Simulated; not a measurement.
# Os: response to a displaced atom

Computed with an electronic-structure code (DFT r²SCAN, scalar-relativistic, unless a step's input says otherwise).

## Step 1: The starting structure

Symmetry: P6_3/mmc, No. 194, hexagonal system. Conventional cell: a = 2.746 Å, b = 2.746 Å, c = 4.326 Å, α = 90.00°, β = 90.00°, γ = 120.00°. Around Os (site symmetry -6m2) lie 12 Os at 2.68 to 2.75 Å.

Coordinates:

```
Os
1.0
     2.74613    0.00000    0.00000
    -1.37307    2.37822    0.00000
     0.00000    0.00000    4.32631
Os
2
Direct
  0.33333 0.66667 0.25000
  0.66667 0.33333 0.75000
```

Atoms are numbered in the order of the input: Os1, Os2.

## Step 2: After the deformation

Space group P6_3/mmc before, P-3m1 after.

## Step 3: Full-potential LAPW

The input, input.yaml:

```yaml
crystal:
  lattice:
    - [2.7461342319, 0.0, 0.0]
    - [-1.373067116, 2.3782220071, 0.0]
    - [0.0, 0.0, 4.32631422]
  atoms:
    - { symbol: Os, position: [0.3333333333, 0.6666666667, 0.25] }
    - { symbol: Os, position: [0.6666666667, 0.3333333333, 0.7569343091] }
kpoints:
  mp_grid: { grid: [15, 15, 9] }
scf:
  occupations: { method: fermi_dirac, width: 0.05 }
hamiltonian:
  xc: r2scan
  pseudopotentials: { kind: all_electron, lapw: { basis_error: 0.00025 } }
output:
  forces: true
  stress: true
  eigenvalues: true
```

On the command line:

```sh
dft run input.yaml --threads 1 --pin off --max-ram 2048MiB --backend cpu --events-out ev --progress --plain --runs-dir out
```

Q: Estimate wall time and peak memory on 1 thread of Arm Neoverse V1, shared host.

About 2.8 min, with a peak of 1.3 GiB.
